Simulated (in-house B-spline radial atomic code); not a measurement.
# Be: density, ELF and screening along the radius

An exercise on one series of results from a longer session: the logs are not shown, and one member is left open.

Method: several methods, spin-polarised, as named in each step; spherical all-electron atom at the radial basis limit. Code: in-house B-spline radial atomic code version 1.

## The atom as given

```
element       : beryllium (Z = 4)
charge        : 0
electrons     : 4
configuration : [He] 2s2
nucleus       : point (non-relativistic runs) or finite (X2C runs)
```

The outer shells:

[He] 2s2
```
[He] core
2s [↑↓]
```

Where spins are not typed, each open shell is filled with up spins first.

The first run:

Settings of the run:

```ini
Z = 4
electrons = 4.0
configuration = [He] 2s2
hamiltonian = x2c
method = lc_wpbe
spin_polarised = True
nucleus = fermi
rms_radius = 2.519
mass_number = 9
atomic_mass = 9.012183062
speed_of_light = 137.035999084
```

On the command line:

```
python run_scf.py task.json out
```

task.json lists these runs, among others, and the program works through them in turn.

Steps of the session up to this table: LC-ωPBE, X2C, [He] 2s2.

One table of the session follows, with a row left open; its other results are not shown here.

The record's radial tables, every 2nd point:

```
r (bohr)  4πr²n (1/bohr)  screened charge r·V (e)
  0.0340          0.3974                    3.716
  0.0467          0.6766                    3.613
  0.0643           1.113                    3.474
  0.0885               ?                        ?
   0.122           2.536                    3.059
   0.168           3.355                    2.776
   0.231           3.900                    2.457
   0.318           3.820                    2.122
   0.437           2.982                    1.807
   0.601           1.730                    1.524
   0.828          0.7633                    1.258
    1.14          0.5029                   0.9734
    1.57          0.7036                   0.6555
    2.16          0.8091                   0.3512
    2.97          0.5729                   0.1340
    4.09          0.2213                  0.03139
    5.62         0.04177                 0.003879
    7.74        0.003025                0.0001881
```

**Question.** Estimate the row for r (bohr) = 0.0885.

Worked estimate for «4πr²n (1/bohr)». A straight line through the neighbours (0.0643, 1.113) and (0.122, 2.536) gives 1.113 + (2.536 − 1.113) × (0.0885 − 0.0643) / (0.122 − 0.0643) = 1.710; a parabola fitted to 4 rows on both sides gives 1.764.

The run gave: 4πr²n (1/bohr): 1.739; screened charge r·V (e): 3.292. In «4πr²n (1/bohr)» the line misses by -0.029 and the parabola by +0.025.

Timing: 4 timed runs behind this needed 0.03 to 0.14 s of wall time each, on one thread (processor not recorded).
